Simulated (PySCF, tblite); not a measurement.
# C₄H₁₃BO₂Si₂: geometry, infrared bands and NMR shifts

Wanted: the infrared bands and NMR shifts of C₄H₁₃BO₂Si₂ (`C=CO[Si@](O)([SiH3])B(C)C`), by calculation.

The runs use tblite 0.8.0 and PySCF 2.14.0, with density-fitted response routines of our own; the level of theory stands in each step. All values are computed, except where a source is named. Atoms are numbered from 0 throughout.

**1. The molecule as given**

22 atoms, charge 0, multiplicity 1; geometry from: force field or distance geometry start.

Bonds of the start (Å): C0–C1 1.33, C1–O2 1.38, O2–Si3 1.74, Si3–O4 1.73, Si3–Si5 2.22, Si3–B6 1.94, B6–C7 1.59, B6–C8 1.57, C0–H9 1.09, C0–H10 1.08, C1–H11 1.07, O4–H12 0.98, Si5–H13 1.46, Si5–H14 1.48, Si5–H15 1.46, C7–H16 1.11, C7–H17 1.12, C7–H18 1.12, C8–H19 1.11, C8–H20 1.12, C8–H21 1.10.

**2. Optimising the geometry with GFN2-xTB**

Job settings and geometry (Å):

```
{"job": {"kind": "relax", "xc": "GFN2-xTB", "basis": "xTB"}, "charge": 0, "multiplicity": 1}
C      3.653500     0.653000     1.215000
C      2.537300     0.703800     0.489200
O      1.428000     0.054200     0.995900
Si     0.269400    -0.484700    -0.182900
O      0.707700    -2.077500    -0.684900
Si     0.223400     0.903200    -1.914000
B     -1.546500    -0.577000     0.502100
C     -2.641300    -0.851200    -0.617700
C     -1.965100    -0.082200     1.927900
H      3.636900     0.121900     2.169100
H      4.544300     1.147100     0.857400
H      2.489800     1.211700    -0.447900
H      1.041400    -2.020200    -1.608400
H      1.546000     1.001100    -2.528100
H     -0.196000     2.243700    -1.453900
H     -0.744700     0.458800    -2.908900
H     -2.587400    -0.073500    -1.408200
H     -2.456400    -1.836800    -1.111600
H     -3.649500    -0.862100    -0.119300
H     -2.863500    -0.670800     2.226400
H     -2.270900     0.990100     1.957200
H     -1.166900    -0.334000     2.644700
```

On the command line:

```
$ OMP_NUM_THREADS=1 python probes_run.py task.json out
```

The driver reads the jobs from task.json and runs them one after another.

Output:

```text
step      E/eV     max force
  0    -762.29281    3.045
  1    -762.63293    1.274
  2    -762.75711    1.251
  3    -762.80194    0.787
  4    -762.83400    0.521
  5    -762.86468    0.405
  6    -762.88911    0.568
  7    -762.92469    0.626
  8    -762.95014    0.374
  9    -762.96773    0.275
 10    -762.98098    0.254
 11    -762.99267    0.206
 12    -763.00051    0.178
 13    -763.00601    0.141
 14    -763.01097    0.168
 15    -763.01700    0.195
 16    -763.02471    0.201
 17    -763.03278    0.189
 18    -763.03957    0.182
 19    -763.04553    0.177
 20    -763.05177    0.201
 21    -763.05853    0.197
 22    -763.06557    0.188
 23    -763.07260    0.214
 24    -763.07995    0.227
 25    -763.08805    0.202
 26    -763.09285    0.577
 27    -763.09194    0.645
 28    -763.10318    0.153
 29    -763.10602    0.155
 30    -763.11088    0.259
 31    -763.11424    0.179
 32    -763.11927    0.223
 33    -763.12289    0.175
 34    -763.12498    0.223
 35    -763.12725    0.107
 36    -763.13001    0.097
 37    -763.13192    0.088
 38    -763.13373    0.097
 39    -763.13500    0.094
 40    -763.13649    0.084
 41    -763.13798    0.109
 42    -763.13929    0.079
 43    -763.14023    0.122
 44    -763.14099    0.067
 45    -763.14191    0.107
 46    -763.14322    0.103
 47    -763.14530    0.070
 48    -763.14649    0.078
 49    -763.14783    0.100
 50    -763.14936    0.105
 51    -763.15194    0.123
 52    -763.15495    0.101
 53    -763.15736    0.074
 54    -763.15876    0.068
 55    -763.15973    0.070
 56    -763.16057    0.087
 57    -763.16138    0.088
 58    -763.16207    0.070
 59    -763.16271    0.050
 60    -763.16345    0.051
 61    -763.16437    0.072
 62    -763.16537    0.082
 63    -763.16630    0.073
 64    -763.16711    0.057
 65    -763.16790    0.067
 66    -763.16871    0.073
 67    -763.16961    0.079
 68    -763.17070    0.091
 69    -763.17210    0.096
 70    -763.17412    0.089
 71    -763.17627    0.086
 72    -763.17742    0.094
 73    -763.17795    0.049
 74    -763.17839    0.077
 75    -763.17890    0.066
 76    -763.17995    0.059
 77    -763.18067    0.056
 78    -763.18174    0.072
 79    -763.18307    0.084
 80    -763.18493    0.090
 81    -763.18670    0.108
 82    -763.18791    0.080
 83    -763.18836    0.099
 84    -763.18935    0.071
 85    -763.19046    0.084
 86    -763.19274    0.112
 87    -763.19377    0.103
 88    -763.19475    0.106
 89    -763.19548    0.081
 90    -763.19663    0.136
 91    -763.19787    0.079
 92    -763.19866    0.051
 93    -763.19954    0.056
 94    -763.20044    0.072
 95    -763.20188    0.094
 96    -763.20304    0.083
 97    -763.20389    0.071
 98    -763.20455    0.061
 99    -763.20537    0.088
100    -763.20642    0.095
101    -763.20745    0.072
102    -763.20822    0.075
103    -763.20888    0.061
104    -763.20962    0.069
105    -763.21086    0.075
106    -763.21159    0.059
107    -763.21220    0.065
108    -763.21272    0.055
109    -763.21352    0.062
110    -763.21440    0.063
111    -763.21509    0.074
112    -763.21549    0.051
113    -763.21574    0.035
114    -763.21609    0.037
115    -763.21654    0.052
116    -763.21703    0.055
117    -763.21751    0.051
118    -763.21769    0.104
119    -763.21837    0.051
120    -763.21887    0.059
121    -763.21973    0.081
122    -763.22024    0.053
123    -763.22067    0.053
124    -763.22119    0.048
125    -763.22169    0.052
126    -763.22223    0.065
127    -763.22287    0.060
128    -763.22357    0.071
129    -763.22420    0.067
130    -763.22471    0.078
131    -763.22509    0.061
132    -763.22542    0.041
133    -763.22579    0.043
134    -763.22634    0.045
135    -763.22670    0.064
136    -763.22733    0.082
137    -763.22811    0.081
138    -763.22912    0.067
139    -763.23009    0.052
140    -763.23086    0.049
141    -763.23132    0.044
142    -763.23164    0.049
143    -763.23189    0.035
144    -763.23210    0.027
145    -763.23224    0.022
146    -763.23235    0.021
147    -763.23249    0.024
148    -763.23261    0.020
149    -763.23269    0.021
150    -763.23276    0.023
151    -763.23284    0.020
152    -763.23293    0.022
153    -763.23301    0.019
154    -763.23306    0.016
155    -763.23312    0.018
156    -763.23319    0.019
157    -763.23327    0.021
158    -763.23335    0.018
159    -763.23341    0.015
160    -763.23346    0.016
161    -763.23353    0.019
162    -763.23360    0.021
163    -763.23366    0.018
164    -763.23371    0.015
165    -763.23375    0.013
166    -763.23379    0.015
167    -763.23385    0.019
168    -763.23392    0.021
169    -763.23400    0.024
170    -763.23411    0.026
171    -763.23425    0.033
172    -763.23444    0.037
173    -763.23461    0.025
174    -763.23472    0.020
175    -763.23479    0.023
176    -763.23487    0.025
177    -763.23500    0.039
178    -763.23518    0.042
179    -763.23539    0.032
180    -763.23559    0.031
181    -763.23577    0.029
182    -763.23592    0.036
183    -763.23603    0.033
184    -763.23608    0.027
185    -763.23612    0.012
186    -763.23615    0.018
187    -763.23620    0.019
188    -763.23623    0.018
189    -763.23628    0.015
190    -763.23632    0.016
191    -763.23637    0.021
192    -763.23642    0.020
193    -763.23647    0.014
194    -763.23653    0.023
195    -763.23659    0.018
196    -763.23665    0.020
197    -763.23670    0.018
198    -763.23675    0.018
199    -763.23682    0.025
200    -763.23689    0.027
201    -763.23697    0.029
202    -763.23703    0.019
203    -763.23708    0.014
204    -763.23711    0.012
205    -763.23714    0.012
206    -763.23716    0.009
```

Along the way: (not every step is listed)

```csv
step,energy from step 0 (eV),largest force (eV/Å)
0,0.0000,3.0450
1,-0.3401,1.2740
2,-0.4643,1.2512
3,-0.5091,0.7873
4,-0.5412,0.5211
5,-0.5719,0.4053
6,-0.5963,0.5675
7,-0.6319,0.6256
8,-0.6573,0.3739
27,-0.7991,0.6449
46,-0.8504,0.1031
65,-0.8751,0.0666
84,-0.8965,0.0713
103,-0.9161,0.0612
122,-0.9274,0.0525
141,-0.9385,0.0443
160,-0.9407,0.0161
179,-0.9426,0.0318
198,-0.9439,0.0180
201,-0.9442,0.0293
202,-0.9442,0.0191
203,-0.9443,0.0143
204,-0.9443,0.0117
205,-0.9443,0.0118
206,-0.9443,0.0091
```

Close pairs (by a distance rule), those that changed most:

```
   bond  before (Å)  after (Å)  change (Å)
Si3–Si5       2.219      2.332      +0.113
 Si3–O4       1.727      1.641      -0.086
 O2–Si3       1.738      1.670      -0.069
  C1–O2       1.382      1.340      -0.042
 C7–H18       1.125      1.088      -0.037
 O4–H12       0.984      0.954      -0.029
 C7–H17       1.118      1.090      -0.028
 C8–H19       1.115      1.088      -0.026
```

The end geometry stands in the next job.

**3. Harmonic vibrations with GFN2-xTB**

Job settings and geometry (Å):

```
{"job": {"kind": "ir", "xc": "GFN2-xTB", "basis": "xTB"}, "charge": 0, "multiplicity": 1}
C      3.072070     0.455935     1.713021
C      2.115293     0.565667     0.806228
O      1.619860    -0.482319     0.134027
Si     0.212888    -0.567415    -0.760924
O      0.384263    -2.049558    -1.443425
Si     0.378710     1.088145    -2.394889
B     -1.396894    -0.533305     0.370678
C     -2.754246    -1.105711    -0.181666
C     -1.372388     0.207710     1.761529
H      3.495887    -0.499442     1.966072
H      3.452296     1.322670     2.218802
H      1.683736     1.529682     0.550685
H      1.254693    -2.403881    -1.609125
H      1.699796     1.218555    -3.027089
H      0.095987     2.425146    -1.843800
H     -0.578020     0.906169    -3.492365
H     -3.041684    -0.566462    -1.085298
H     -2.637642    -2.141739    -0.498112
H     -3.591663    -1.057220     0.511394
H     -2.163968    -0.093428     2.444938
H     -1.518598     1.274127     1.572957
H     -0.420787     0.125275     2.285513
```

Output:

```text
mode    cm-1     km/mol
  1      17.7      0.55
  2      24.0      0.06
  3      41.1      0.33
  4      42.5      1.89
  5      60.2      0.92
  6      65.6      0.97
  7      72.3      2.90
  8      81.4      1.28
  9     128.8     12.11
 10     159.7      3.37
 11     172.8     51.12
 12     192.4      4.24
 13     257.3      0.87
 14     274.4     59.59
 15     302.1     30.32
 16     331.6      3.55
 17     389.6     24.73
 18     423.7      9.28
 19     436.8     26.03
 20     458.9     13.23
 21     551.3     19.35
 22     666.8      1.55
 23     675.6     18.84
 24     702.2    121.77
 25     785.9    576.79
 26     801.3    247.57
 27     807.8     85.87
 28     818.1    131.00
 29     821.6    178.95
 30     824.8     25.40
 31     850.1     37.04
 32     866.6    160.00
 33     883.8     18.98
 34    1001.0    128.21
 35    1003.9     11.27
 36    1105.6     75.35
 37    1124.0     97.10
 38    1197.7    303.22
 39    1326.2      2.67
 40    1379.7     34.26
 41    1382.2     61.86
 42    1387.8     11.04
 43    1475.1      1.25
 44    1479.2      5.70
 45    1488.2      2.93
 46    1500.8      1.39
 47    1700.2    205.62
 48    2168.2    361.30
 49    2195.6    296.81
 50    2222.3    317.90
 51    2971.5     13.99
 52    2986.8     60.03
 53    2990.5     27.63
 54    3012.0     22.99
 55    3015.8     22.11
 56    3023.8      7.25
 57    3026.8     65.14
 58    3126.3      6.14
 59    3165.3     30.59
 60    3655.1     19.50
```

The strongest bands and the atoms that carry them (share of the mass-weighted mode):

| cm⁻¹ | km/mol | atoms |
| --- | --- | --- |
| 786 | 576.8 | H15 27 %, H13 26 %, H14 15 %, H12 11 % |
| 801 | 247.6 | H12 41 %, H15 15 %, H13 12 %, O4 12 % |
| 822 | 178.9 | H13 42 %, H14 26 % |
| 1198 | 303.2 | C1 40 %, O2 37 %, H9 11 % |
| 1700 | 205.6 | C1 52 %, C0 40 % |
| 2168 | 361.3 | H14 96 % |
| 2196 | 296.8 | H13 96 % |
| 2222 | 317.9 | H15 97 % |

**4. Shielding tensors: PBE0/pcSseg-1**

Same as in step 3 but for these lines:

```diff
@@ -1,2 +1,2 @@
-{"job": {"kind": "ir", "xc": "GFN2-xTB", "basis": "xTB"}, "charge": 0, "multiplicity": 1}
+{"job": {"kind": "nmr", "xc": "PBE0", "basis": "pcSseg-1"}, "charge": 0, "multiplicity": 1}
 C      3.072070     0.455935     1.713021
```

With the program's defaults for keys left out, this is: GIAO PBE0/pcSseg-1 NMR shielding, non-relativistic, gas phase.

Output:

```text
coarse grid: 18912 points
cycle   1  E = -913.6198033478  dE =  9.199e-01  |g| = 9.936e-01  |ddm| = 4.175e+00
cycle   2  E = -913.4009627052  dE =  2.188e-01  |g| = 1.462e+00  |ddm| = 2.557e+00
cycle   3  E = -913.8071391425  dE = -4.062e-01  |g| = 1.469e-01  |ddm| = 1.850e+00
cycle   4  E = -913.8113661968  dE = -4.227e-03  |g| = 5.043e-02  |ddm| = 1.775e-01
cycle   5  E = -913.8119100437  dE = -5.438e-04  |g| = 1.934e-02  |ddm| = 5.466e-02
cycle   6  E = -913.8119967581  dE = -8.671e-05  |g| = 6.293e-03  |ddm| = 2.297e-02
cycle   7  E = -913.8120054367  dE = -8.679e-06  |g| = 1.303e-03  |ddm| = 6.837e-03
final grid: 172144 points
cycle   8  E = -913.8808319635  dE = -3.521e-05  |g| = 1.148e-02  |ddm| = 2.952e-02
cycle   9  E = -913.8808091490  dE =  2.281e-05  |g| = 1.585e-02  |ddm| = 2.311e-02
cycle  10  E = -913.8808592174  dE = -5.007e-05  |g| = 1.875e-03  |ddm| = 1.459e-02
cycle  11  E = -913.8808599667  dE = -7.493e-07  |g| = 2.746e-04  |ddm| = 1.928e-03
cycle  12  E = -913.8808599762  dE = -9.496e-09  |g| = 1.768e-04  |ddm| = 4.262e-04
cycle  13  E = -913.8808599828  dE = -6.657e-09  |g| = 2.806e-05  |ddm| = 1.797e-04
cycle  14  E = -913.8808599830  dE = -1.712e-10  |g| = 6.146e-06  |ddm| = 4.221e-05
converged SCF energy = -913.8808599830

GIAO shielding tensors (ppm)
atom      isotropic    diamagn.    paramagn.     s11        s22        s33       span
  0 C       87.819     254.799    -166.979    -17.533    119.632    161.359    178.893
  1 C       35.539     255.408    -219.868    -76.353     66.973    115.998    192.351
  2 O      197.782     401.861    -204.079    112.298    213.386    267.661    155.363
  3 Si     336.419     880.341    -543.922    264.425    360.110    384.720    120.295
  4 O      297.582     387.279     -89.698    235.570    272.046    385.130    149.559
  5 Si     479.299     882.166    -402.867    463.152    485.116    489.629     26.477
  6 B       -1.503     199.377    -200.880    -75.205    -54.961    125.656    200.861
  7 C      165.214     253.897     -88.683    136.078    178.907    180.657     44.579
  8 C      165.067     255.530     -90.464    138.993    173.532    182.675     43.682
  9 H       26.805      31.103      -4.298     23.511     25.402     31.504      7.993
 10 H       27.203      29.350      -2.147     24.633     26.294     30.682      6.049
 11 H       25.073      33.763      -8.690     22.448     23.561     29.209      6.761
 12 H       30.175      31.717      -1.542     21.625     25.870     43.030     21.406
 13 H       28.439      29.949      -1.510     25.189     26.279     33.850      8.661
 14 H       28.585      31.034      -2.449     25.503     26.983     33.270      7.767
 15 H       28.553      30.120      -1.568     25.176     26.597     33.884      8.708
 16 H       30.642      31.269      -0.628     26.785     29.906     35.233      8.448
 17 H       30.074      30.565      -0.491     25.599     29.874     34.750      9.151
 18 H       30.236      30.451      -0.215     26.874     29.359     34.475      7.601
 19 H       30.144      31.260      -1.116     26.389     29.143     34.900      8.511
 20 H       31.073      32.820      -1.747     27.060     30.332     35.827      8.767
 21 H       29.752      34.120      -4.369     24.618     29.975     34.662     10.044
```

Run time: 1.9 min. Hardware: 1 thread of Arm Neoverse N1, shared host; peak memory 1.1 GiB.

Shifts follow as δ = σ(reference) − σ, with reference shieldings (ppm) from runs at the same level and on the same kind of geometry: 1H TMS 31.72, 13C TMS 186.9, 29Si TMS 349.2, 17O H2O 336.1, 11B BF3·OEt2 100.1. The references are single molecules in the gas phase, so shifts against H2O, NH3, PH3, H3PO4 or CFCl3 are not on the usual liquid scales and can be off by tens of ppm. Atoms listed in one row are averaged.

```
                       atoms                                                  environment  σ (ppm)  δ (ppm)  δ scaled to CDCl3
                          C1                                 alkene carbon bearing oxygen     35.5    151.4              145.8
                          C0                β carbon of an enol-ether or enamine type C=C     87.8     99.1               94.8
                      C7, C8                                    methyl carbon bonded to B    165.1     21.8               19.3
                         H11                  hydrogen on an alkene carbon bearing oxygen    25.07     6.64               6.37
                          H9  hydrogen on a β carbon of an enol-ether or enamine type C=C    26.81     4.91               4.74
                         H10  hydrogen on a β carbon of an enol-ether or enamine type C=C    27.20     4.51               4.36
               H13, H14, H15                           hydrogen on a silicon bonded to Si    28.53     3.19                  –
                         H12                           hydrogen on an oxygen bonded to Si    30.17     1.54                  –
H16, H17, H18, H19, H20, H21                      hydrogen on a methyl carbon bonded to B    30.32     1.40               1.42
                          O2                                       oxygen bonded to C, Si    197.8    138.3                  –
                          O4                                       oxygen bonded to Si, H    297.6     38.5                  –
                         Si3                                 silicon bonded to B, 2 O, Si    336.4     12.7                  –
                         Si5                                    silicon bonded to Si, 3 H    479.3   -130.1                  –
                          B6                                      boron bonded to 2 C, Si     -1.5    101.6                  –
```

The scaled column applies a straight-line fit of computed shieldings to shifts measured in CDCl3 (root-mean-square error 0.16 ppm for H, 1.9 ppm for C).

Charges from the same density, by scheme (e):

| atoms | Mulliken | IAO | Hirshfeld | ESP fit |
| --- | --- | --- | --- | --- |
| C0 | -0.22 | -0.39 | -0.15 | -0.60 |
| C1 | 0.08 | 0.07 | 0.03 | 0.09 |
| O2 | -0.59 | -0.59 | -0.20 | -0.32 |
| Si3 | 0.87 | 1.10 | 0.35 | 0.46 |
| O4 | -0.55 | -0.79 | -0.31 | -0.72 |
| Si5 | 0.11 | 0.19 | 0.18 | 0.14 |
| B6 | 0.09 | 0.06 | 0.14 | 0.58 |
| C7, C8 | -0.51 | -0.56 | -0.19 | -0.64 |

Mayer bond orders: C0–C1 1.94, C1–O2 1.01, O2–Si3 0.82, Si3–O4 1.07, Si3–Si5 0.91, Si3–B6 0.84, B6–C7 1.05, B6–C8 1.07.

**5. Results**

```
                                                               quantity                                   value
                              strongest single infrared mode (GFN2-xTB)                    786 cm⁻¹, 577 km/mol
                                           zero-point energy (GFN2-xTB)                          100.2 kcal/mol
13C shifts against TMS (PBE0/pcSseg-1, means over atoms taken as alike)                   151.4, 99.1, 21.8 ppm
 1H shifts against TMS (PBE0/pcSseg-1, means over atoms taken as alike)  6.64, 4.91, 4.51, 3.19, 1.54, 1.40 ppm
                                 17O shifts against H2O (PBE0/pcSseg-1)                         138.3, 38.5 ppm
                                29Si shifts against TMS (PBE0/pcSseg-1)                        12.7, -130.1 ppm
                            11B shifts against BF3·OEt2 (PBE0/pcSseg-1)                               101.6 ppm
```

What this shows: Relaxing lowered the energy by 0.944 eV in 206 steps; the close pair that moved most is Si3–Si5, from 2.219 to 2.332 Å. All 60 modes are real, so the xTB geometry is a minimum. The strongest single mode, at 786 cm⁻¹, is carried by H15, H13, H14, H12. GFN2-xTB is a fitted tight-binding method: band positions and strengths are rough. Its intensities can rank the bands wrongly. C1 (alkene carbon bearing oxygen) lies farthest downfield among carbon, at 151.4 ppm; an sp2 carbon further deshielded by the attached heteroatom. H11 (hydrogen on an alkene carbon bearing oxygen) lies farthest downfield among hydrogen, at 6.64 ppm; attached to an sp2 carbon and in the plane of the double bond.
